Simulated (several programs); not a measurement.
## GeS (GeS-type puckered monolayer) from semi-empirical methods to plane-wave DFT

GeS as a GeS-type puckered monolayer, relaxed with r2SCAN in the unnamed code, was computed with several methods. The sheet's in-plane cell has a = 4.685 Å, b = 3.539 Å (γ = 90.0°), and its outermost atoms lie 2.60 Å apart along the normal. Around Ge lie 3 S at 2.41 Å; around S lie 3 Ge at 2.41 Å. Simulation only: spin-unpolarised, and no claim that this is the phase found in nature.

```
Ge S
1.0
     4.68530    0.00000    0.00000
     0.00000    3.53867    0.00000
     0.00000    0.00000   28.27875
Ge S
2 2
Direct
  0.12878 0.00000 0.38198
  0.62878 0.50000 0.28990
  0.47122 0.50000 0.37104
  0.97122 0.00000 0.30084
```
Two periodic directions, a and b.

Gaps and times are for a single point on this cell. Times are rough, from shared hosts (Arm Neoverse V1), and each method has its own mesh and cell size. PM6 (MOPAC), PM7 (MOPAC), GFN1-xTB (tblite), GFN2-xTB (tblite) treat a cluster of cells at its zone centre, which samples few k points: where these miss a band edge, the gap comes out too large for that reason alone. Gaps from k meshes are read at a limited set of points (mesh, symmetry points, PBE's band edges), so each method's own least gap may be somewhat smaller. xTB and the PM methods were fitted mostly to molecules, and can miss a solid's gap by electronvolts. Minimal bases can be far off for gaps. Times of the plane-wave ladder aren't listed, since it ran on unlike processors and cards. GLLB-SC's gap includes the derivative discontinuity. d marks a direct gap, i an indirect one (no mark: not told apart), a dash a value that wasn't computed or didn't pass its checks.

```tsv
method	kind	gap (eV)	atoms computed	processor time
GFN1-xTB (tblite)	tight binding	2.76	cluster	–
GFN2-xTB (tblite)	tight binding	2.31	cluster	–
PM7 (MOPAC)	semi-empirical	6.05	cluster	–
PM6 (MOPAC)	semi-empirical	6.63	cluster	–
PBE/single zeta (GPAW)	small basis	1.91 i	4	–
light PBE (260 eV and a coarse mesh)	light plane-wave	1.76 i	4	5.6 s
LDA	semilocal	1.63 i	4	–
PBE	semilocal	1.76 i	4	–
LC-ωPBE	hybrid	7.13 i	4	–
GLLB-SC (GPAW)	model potential	2.97	4	–
r2SCANh	hybrid	2.57 i	4	–
HSE06+SOC	hybrid	2.44 i	4	–
r2SCAN	semilocal	2.06 d	4	–
PBE+SOC	semilocal	1.73 i	4	–
PBE0	hybrid	3.17 i	4	–
HSE06	hybrid	2.47 i	4	–
```

Against HSE06 (2.47 eV) and with closed or daggered gaps left aside, the nearest gap at the points sampled is that of HSE06+SOC (-0.03 eV) and the farthest that of LC-ωPBE (+4.66 eV). HSE06 is only a yardstick of convenience, and nearness to it can be luck.

Only the rows marked +SOC include spin-orbit coupling.
